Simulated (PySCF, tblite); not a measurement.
**BBrGeH3O radical: geometry, infrared bands and EPR parameters**

What infrared bands and EPR parameters should BBrGeH3O radical (`[GeH3][O][B]Br`) show?

The runs use tblite 0.8.0 and PySCF 2.14.0, with density-fitted response routines of our own; the level of theory stands in each step. All values are computed, except where a source is named. Atoms count from 0, in the outputs and in this text.

**1. The starting structure**

7 atoms, charge 0, multiplicity 2; geometry from: force field or distance geometry start.

Bonds of the start (Å): Ge0–O1 1.78, O1–B2 1.45, B2–Br3 1.98, Ge0–H4 1.56, Ge0–H5 1.55, Ge0–H6 1.56.

**2. Geometry optimisation with GFN2-xTB**

What the job is given:

```
{"job": {"kind": "relax", "xc": "GFN2-xTB", "basis": "xTB"}, "charge": 0, "multiplicity": 2}
Ge    -0.857200     0.131500     0.000700
O      0.193400    -1.296300    -0.181700
B      1.592800    -1.038400     0.090900
Br     2.514500     0.709400    -0.063200
H     -1.093200     0.358400     1.529200
H     -0.149900     1.338000    -0.666200
H     -2.197200    -0.197700    -0.736900
```

The run is started by

```
> OMP_NUM_THREADS=1 python probes_run.py task.json out
```

This one command runs all jobs of the session in turn.

The log of the run:

```text
step      E/eV     max force
  0    -349.09629    4.240
  1    -349.44582    2.359
  2    -349.51391    3.587
  3    -349.61114    0.734
  4    -349.65174    0.641
  5    -349.69380    0.493
  6    -349.70257    0.372
  7    -349.73541    0.313
  8    -349.74390    0.338
  9    -349.75810    0.348
 10    -349.77139    0.308
 11    -349.78301    0.284
 12    -349.78970    0.313
 13    -349.79541    0.325
 14    -349.80322    0.293
 15    -349.81165    0.244
 16    -349.81603    0.170
 17    -349.81741    0.107
 18    -349.81827    0.095
 19    -349.81911    0.096
 20    -349.82014    0.102
 21    -349.82103    0.084
 22    -349.82166    0.066
 23    -349.82217    0.071
 24    -349.82275    0.073
 25    -349.82334    0.079
 26    -349.82376    0.059
 27    -349.82403    0.047
 28    -349.82425    0.053
 29    -349.82453    0.055
 30    -349.82491    0.069
 31    -349.82528    0.064
 32    -349.82549    0.037
 33    -349.82557    0.017
 34    -349.82560    0.018
 35    -349.82564    0.018
 36    -349.82570    0.023
 37    -349.82582    0.030
 38    -349.82597    0.034
 39    -349.82610    0.032
 40    -349.82618    0.031
 41    -349.82623    0.030
 42    -349.82632    0.030
 43    -349.82648    0.038
 44    -349.82677    0.060
 45    -349.82720    0.072
 46    -349.82758    0.061
 47    -349.82784    0.059
 48    -349.82825    0.051
 49    -349.82857    0.062
 50    -349.82903    0.082
 51    -349.82989    0.110
 52    -349.83135    0.156
 53    -349.83298    0.130
 54    -349.83384    0.223
 55    -349.83561    0.082
 56    -349.83670    0.038
 57    -349.83717    0.051
 58    -349.83763    0.049
 59    -349.83797    0.039
 60    -349.83810    0.015
 61    -349.83813    0.014
 62    -349.83814    0.014
 63    -349.83815    0.006
```

Hardware: 1 thread of Arm Neoverse V2, shared host.

The steps of the relaxation: (not every step is listed)

```csv
step,energy from step 0 (eV),largest force (eV/Å)
0,0.0000,4.2400
1,-0.3495,2.3592
2,-0.4176,3.5865
3,-0.5148,0.7338
4,-0.5555,0.6409
5,-0.5975,0.4927
6,-0.6063,0.3719
7,-0.6391,0.3132
8,-0.6476,0.3376
13,-0.6991,0.3247
18,-0.7220,0.0952
23,-0.7259,0.0706
28,-0.7280,0.0530
33,-0.7293,0.0171
38,-0.7297,0.0341
43,-0.7302,0.0376
48,-0.7320,0.0506
53,-0.7367,0.1296
58,-0.7413,0.0494
59,-0.7417,0.0390
60,-0.7418,0.0150
61,-0.7418,0.0137
62,-0.7418,0.0140
63,-0.7419,0.0062
```

Distances of close pairs at the start and the end, largest changes first:

```csv
bond,before (Å),after (Å),change (Å)
O1–B2,1.449,1.296,-0.153
Ge0–H6,1.565,1.495,-0.069
Ge0–H4,1.563,1.496,-0.068
B2–Br3,1.982,1.917,-0.065
Ge0–H5,1.549,1.503,-0.046
Ge0–O1,1.782,1.796,+0.014
```

The final coordinates are the input of the step that follows.

**3. Vibrational analysis with GFN2-xTB**

What the job is given:

```
{"job": {"kind": "ir", "xc": "GFN2-xTB", "basis": "xTB"}, "charge": 0, "multiplicity": 2}
Ge    -0.979998     0.268731     0.049970
O      0.361139    -0.913443     0.225664
B      1.638148    -1.101931     0.107665
Br     2.842550     0.268148    -0.481539
H     -1.541402     0.307311     1.435667
H     -0.448393     1.591790    -0.425514
H     -1.868709    -0.415701    -0.938991
```

The log of the run:

```text
mode    cm-1     km/mol
  1      56.2      2.00
  2      68.8      0.14
  3     233.6     11.42
  4     310.0     18.40
  5     403.0      9.87
  6     519.5    170.26
  7     564.9     44.99
  8     570.1    102.34
  9     717.2    233.83
 10     777.7    144.41
 11     788.6    167.08
 12    1327.5    411.22
 13    1922.2     68.26
 14    2033.4    376.22
 15    2065.7    374.44
```

Hardware: 1 thread of Arm Neoverse V2, shared host.

Which atoms move in the most intense modes:

```csv
cm⁻¹,km/mol,atoms
520,170.3,"H5 59 %, O1 13 %, B2 11 %"
570,102.3,"H4 41 %, H6 40 %"
717,233.8,"H4 38 %, H6 37 %, H5 18 %"
778,144.4,"H5 58 %, H6 21 %, H4 19 %"
789,167.1,"H4 47 %, H6 46 %"
1328,411.2,"B2 59 %, O1 41 %"
2033,376.2,"H4 36 %, H6 34 %, H5 29 %"
2066,374.4,"H6 50 %, H4 48 %"
```

**4. g tensor and hyperfine couplings: B3LYP/def2-TZVP-core+pcH-1**

The job, as its differences from that of step 3:

```diff
@@ -1,2 +1,2 @@
-{"job": {"kind": "ir", "xc": "GFN2-xTB", "basis": "xTB"}, "charge": 0, "multiplicity": 2}
+{"job": {"kind": "epr", "basis": "pcH-1"}, "charge": 0, "multiplicity": 2}
 Ge    -0.979998     0.268731     0.049970
```

Method: UKS B3LYP, def2-TZVP-core on Br Ge, pcH-1 on B H O, non-relativistic, mean-field spin-orbit, GIAO.

The log of the run:

```text
UKS, coarse grid
  cycle   1  E = -4752.99326920  |g| = 2.11e+00
  cycle   2  E = -4752.58948985  |g| = 1.52e+00
  cycle   3  E = -4752.87191552  |g| = 9.94e-01
  cycle   4  E = -4753.17458847  |g| = 1.72e-01
  cycle   5  E = -4753.17827279  |g| = 7.98e-02
  cycle   6  E = -4753.18000213  |g| = 1.04e-02
  cycle   7  E = -4753.18001142  |g| = 2.64e-03
  cycle   8  E = -4753.18001530  |g| = 8.32e-04
UKS, final grid
  cycle   1  E = -4753.18005057  |g| = 9.32e-04
  cycle   2  E = -4753.18005031  |g| = 1.31e-03
  cycle   3  E = -4753.18005087  |g| = 9.03e-05
  cycle   4  E = -4753.18005088  |g| = 6.70e-05
  cycle   5  E = -4753.18005088  |g| = 1.87e-05
E = -4753.18005088 Eh   <S^2> = 0.7526 (exact 0.7500)
g shifts (ppm)      1          2          3
  rmc          -159       -159       -159
  gc             39         15        -30
  oz_so      -28465       -565       3295
  total      -28585       -710       3105
hyperfine (MHz)  atom isotope    a_iso     a_fc   dipolar eigenvalues
    0  73Ge     -15.36     -15.66     -4.92      2.36      2.56
    1   17O    -125.51    -125.84    -13.32      2.23     11.09
    2   11B     741.41     741.98    -32.46    -26.31     58.78
    3  79Br     343.99     344.92   -127.41   -116.07    243.49
    4    1H      -2.37      -2.36     -1.54     -0.77      2.31
    5    1H       9.65       9.63     -1.81     -0.55      2.36
    6    1H      -2.34      -2.33     -1.54     -0.77      2.31
```

Run time: 2.6 min. Hardware: 1 thread of Arm Neoverse V2, shared host; peak memory 1.1 GiB.

Principal g values 1.97373, 2.00161, 2.00542; g(iso) = 1.99359, against 2.00232 for a free electron.

Mean a(iso) over the nuclei that a row names, and the largest dipolar term of the row (other rows stand at the frozen geometry):

```csv
nuclei,isotope,a(iso) (MHz),"a(iso) (G, at g = 2.0023)",largest dipolar term (MHz)
B2,11B,741.4,264.6,58.8
Br3,79Br,344.0,122.7,243.5
O1,17O,-125.5,-44.8,-13.3
Ge0,73Ge,-15.4,-5.5,-4.9
"H4, H5, H6",1H,1.6,0.6,2.4
```

Mulliken spin populations:

```csv
atom,value (e)
Ge0,0.06
O1,-0.01
B2,0.87
Br3,0.08
H4,0.00
H5,0.00
H6,0.00
```

In first order the couplings over 0.8 MHz of 11B, 79Br, 1H give 64 distinct lines over 1163.6 G, if the averaged nuclei exchange fast.

Orbitals, density, ELF and potential are computed afterwards from the orbital file.

ELF in a plane through or near 5 of the atoms.

Ten even steps from ' ' (0.00) to '@' (1.00):
```
                                                        
                                                        
                              ....                      
            ......        --##@@%%**::                  
        ..--==++++--..    ##@@@@@@@@##..                
      ::==****####**==    @@@@@@@@@@%%..                
    ..==####****%%%%**    @@@@@@@@@@**..                
  ..--##%%----====%%**    ##@@@@**++--..                
  ::++%%%%::##++::##==    ::--..==::....                
  ::++##%%++::::++**--..----..++**++..::..              
  ..--**####**##%%++--**####----**--..--..              
    ..::------**--**..%%--**##....::----..              
          ..++%%==**..%%::**%%--..::::..                
          ++%%@@@@##++++%%%%##::                        
        ::##@@@@@@@@**::++**++..                        
        ::##@@@@@@%%++  ..::::                          
          --**@@@@##--                                  
              ::==--..                                  
                                                        
                                                        
```
The map spans 10.8 Å across and 8.4 Å up, centred on the molecule. Atoms in the plane (x, y in Å): Ge0 (1.0, 0.1), O1 (-0.5, -0.9), B2 (-1.8, -0.9), Br3 (-2.8, 0.7), H5 (0.6, 1.6).

On the surface of density 0.002 e/bohr³ the electrostatic potential runs from -0.71 V near B2 to 1.87 V near Ge0.

The spin density lies nearest to B2 74 %; Br3 15 %; O1 7 %.

**5. What came out**

| quantity | value |
| --- | --- |
| strongest single infrared mode (GFN2-xTB) | 1328 cm⁻¹, 411 km/mol |
| zero-point energy (GFN2-xTB) | 17.7 kcal/mol |
| g(iso) (B3LYP) | 1.99359 |
| ⟨S²⟩ | 0.753 (exact 0.75) |
| largest a(iso) (averaged by class) | 11B on B2, 741.4 MHz |
| surface potential, least and greatest | -0.71 V and 1.87 V |

**Reading.** Relaxing lowered the energy by 0.742 eV in 63 steps; the close pair that moved most is O1–B2, from 1.449 to 1.296 Å. All 15 modes are real, so the xTB geometry is a minimum. The strongest single mode, at 1328 cm⁻¹, moves mainly B2 and O1. Unscaled tight-binding wavenumbers are off by several per cent, some by more. Its intensities can rank the bands wrongly. B2 carries the largest spin population, 0.87 e. The isotropic g lies 8.7 ppt below the free-electron value. The hyperfine terms hold no scalar relativity, which the heavier nuclei need.
